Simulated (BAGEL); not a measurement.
# CH3BCl2 (BCl2Me): HF/6-31G(d) (density fitting with qzvpp-jkfit, spherical functions)

What is the energy change on altering one bond length of CH3BCl2 (BCl2Me) at HF/6-31G* (density fitting with qzvpp-jkfit, spherical functions)? 

The results are computed with BAGEL 1.2.2.

2 further runs of the same task are left out: 2 set aside as unsound or not needed.

### Step 1. The structure to begin with

CH3BCl2: 7 atoms, total charge 0, spin state singlet. SMILES: `CB(Cl)Cl`. Geometry: relaxed at GFN2-xTB.

Bond lengths: B1–Cl2 1.720 Å, B1–Cl3 1.718 Å, B1–C4 1.581 Å, C4–H5 1.090 Å, C4–H6 1.087 Å, C4–H7 1.087 Å. Angles: Cl2–B1–Cl3 118.1°, Cl2–B1–C4 120.8°, Cl3–B1–C4 121.1°, B1–C4–H5 110.0°, B1–C4–H6 112.7°, B1–C4–H7 112.3°, H5–C4–H6 106.7°, H5–C4–H7 106.3°, H6–C4–H7 108.5°.

### Step 2. The energy at HF/6-31G(d) (density fitting with qzvpp-jkfit, spherical functions)

input.json

```json
{ "bagel": [

{
  "title": "molecule",
  "basis": "6-31gs.json",
  "df_basis": "qzvpp-jkfit",
  "angstrom": true,
  "geometry": [
    { "atom": "B", "xyz": [    0.407670,    0.714760,    0.010450 ] },
    { "atom": "Cl", "xyz": [    2.127200,    0.742520,    0.021440 ] },
    { "atom": "Cl", "xyz": [   -0.425000,    2.216380,   -0.044730 ] },
    { "atom": "C", "xyz": [   -0.380800,   -0.655270,    0.017870 ] },
    { "atom": "H", "xyz": [   -0.469810,   -1.039470,   -0.998600 ] },
    { "atom": "H", "xyz": [   -1.392140,   -0.555210,    0.403330 ] },
    { "atom": "H", "xyz": [    0.132870,   -1.423710,    0.590240 ] }
  ]
},
{ "title": "hf" },
{ "title": "print", "file": "orbitals.molden", "orbitals": true }

]}
```

The basis set 6-31G* is read from a file made from the Basis Set Exchange's data (not shown).

Command:

```console
$ BAGEL_NUM_THREADS=1 BAGEL input.json > input.out
```

Standard output:

```text
* using 1 threads per process

  ===============================================================
  ===============================================================

  *** Geometry ***

  { "atom" : "B", "xyz" : [      0.770385,      1.350701,      0.019748 ] },
  { "atom" : "Cl", "xyz" : [      4.019825,      1.403159,      0.040516 ] },
  { "atom" : "Cl", "xyz" : [     -0.803134,      4.188351,     -0.084527 ] },
  { "atom" : "C", "xyz" : [     -0.719608,     -1.238281,      0.033769 ] },
  { "atom" : "H", "xyz" : [     -0.887812,     -1.964314,     -1.887081 ] },
  { "atom" : "H", "xyz" : [     -2.630763,     -1.049195,      0.762183 ] },
  { "atom" : "H", "xyz" : [      0.251088,     -2.690422,      1.115392 ] },

  Number of auxiliary basis functions:      460

  Since a DF basis is specified, we compute 2- and 3-index integrals:
    o Being stored without compression. Storage requirement is 0.018 GB

  Number of basis functions:       70
  Number of electrons      :       48

    * METHOD: MOLECULE                             0.33

  *** RHF ***

  === Nuclear Repulsion ===
   181.2649745021

      * DIIS with orbital gradients will be used.

  === RHF iteration (6-31gs.json) ===
      0       -983.27963562          0.01138581           0.07
      1       -983.34573967          0.00404580           0.07
      2       -983.35279337          0.00118398           0.07
      3       -983.35360752          0.00020209           0.07
      4       -983.35363166          0.00006103           0.07
      5       -983.35363455          0.00001694           0.07
      6       -983.35363477          0.00000470           0.07
      7       -983.35363479          0.00000144           0.07
      8       -983.35363479          0.00000041           0.07
      9       -983.35363479          0.00000015           0.07
     10       -983.35363479          0.00000004           0.07
     11       -983.35363479          0.00000001           0.07
     12       -983.35363479          0.00000000           0.07
    * SCF iteration converged.

    * Permanent dipole moment:
           (    0.302214,     0.525125,     0.006138) a.u.

    * METHOD: HF                                   1.13

    * METHOD: PRINT                                0.03

  ===============================================================
```

Run time: 1.7 s. Hardware: 1 thread of Arm Neoverse N1, shared host; peak memory 0.098 GiB.

### Step 3. The distorted shape

calc.json

```json
{ "bagel": [

{
  "title": "molecule",
  "basis": "6-31gs.json",
  "df_basis": "qzvpp-jkfit",
  "angstrom": true,
  "geometry": [
    { "atom": "B", "xyz": [       0.330600,       0.830055,      -0.075427 ] },
    { "atom": "Cl", "xyz": [       2.050130,       0.857815,      -0.064437 ] },
    { "atom": "Cl", "xyz": [      -0.502070,       2.331675,      -0.130607 ] },
    { "atom": "C", "xyz": [      -0.457870,      -0.539975,      -0.068007 ] },
    { "atom": "H", "xyz": [      -0.546880,      -0.924175,      -1.084477 ] },
    { "atom": "H", "xyz": [      -1.469210,      -0.439915,       0.317453 ] },
    { "atom": "H", "xyz": [       0.132870,      -1.423710,       0.590240 ] }
  ]
},

{
  "title": "hf"
},

{
  "title": "print",
  "file": "orbitals.molden",
  "orbitals": true
}

]}
```

The basis set 6-31G* is read from a file made from the Basis Set Exchange's data (not shown).

Command:

```console
$ BAGEL_NUM_THREADS=1 BAGEL calc.json > calc.out
```

Standard output:

```text
* using 1 threads per process

  ===============================================================
  ===============================================================

  *** Geometry ***

  { "atom" : "B", "xyz" : [      0.624743,      1.568577,     -0.142536 ] },
  { "atom" : "Cl", "xyz" : [      3.874184,      1.621035,     -0.121768 ] },
  { "atom" : "Cl", "xyz" : [     -0.948775,      4.406227,     -0.246811 ] },
  { "atom" : "C", "xyz" : [     -0.865249,     -1.020405,     -0.128515 ] },
  { "atom" : "H", "xyz" : [     -1.033453,     -1.746438,     -2.049365 ] },
  { "atom" : "H", "xyz" : [     -2.776405,     -0.831319,      0.599899 ] },
  { "atom" : "H", "xyz" : [      0.251088,     -2.690422,      1.115392 ] },

  Number of auxiliary basis functions:      460

  Since a DF basis is specified, we compute 2- and 3-index integrals:
    o Being stored without compression. Storage requirement is 0.018 GB

  Number of basis functions:       70
  Number of electrons      :       48

    * METHOD: MOLECULE                             0.32

  *** RHF ***

  === Nuclear Repulsion ===
   180.6400289565

      * DIIS with orbital gradients will be used.

  === RHF iteration (6-31gs.json) ===
      0       -983.26779345          0.01115802           0.08
      1       -983.33233637          0.00394588           0.07
      2       -983.33920001          0.00119623           0.07
      3       -983.34003549          0.00018659           0.07
      4       -983.34005821          0.00005793           0.07
      5       -983.34006105          0.00001691           0.07
      6       -983.34006125          0.00000500           0.07
      7       -983.34006127          0.00000150           0.07
      8       -983.34006128          0.00000043           0.07
      9       -983.34006128          0.00000016           0.07
     10       -983.34006128          0.00000004           0.07
     11       -983.34006128          0.00000001           0.07
     12       -983.34006128          0.00000000           0.07
    * SCF iteration converged.

    * Permanent dipole moment:
           (    0.323888,     0.486822,     0.029196) a.u.

    * METHOD: HF                                   1.13

    * METHOD: PRINT                                0.03

  ===============================================================
```

Run time: 1.6 s. Hardware: 1 thread of Arm Neoverse N1, shared host; peak memory 0.098 GiB.

### Step 4. What came out

Level: HF/6-31G* (density fitting with qzvpp-jkfit, spherical functions).

| quantity | value |
| --- | --- |
| first shape: total energy | -983.35363 Eh |
| first shape: dipole moment | 1.54 D |
| first shape: HOMO energy | -12.31 eV |
| first shape: LUMO energy | 2.80 eV |
| first shape: HOMO–LUMO gap | 15.11 eV |
| distorted shape: total energy | -983.34006 Eh |
| distorted shape: dipole moment | 1.49 D |
| distorted shape: HOMO energy | -12.29 eV |
| distorted shape: LUMO energy | 2.75 eV |
| distorted shape: HOMO–LUMO gap | 15.04 eV |
| energy change with the C4–H7 bond stretched from 1.087 to 1.250 Å | 0.369 eV |

In words: With the C4–H7 bond stretched from 1.087 to 1.250 Å the energy rises by 0.37 eV (8.5 kcal/mol). The first shape isn't relaxed at this level, so the change isn't measured from a minimum.
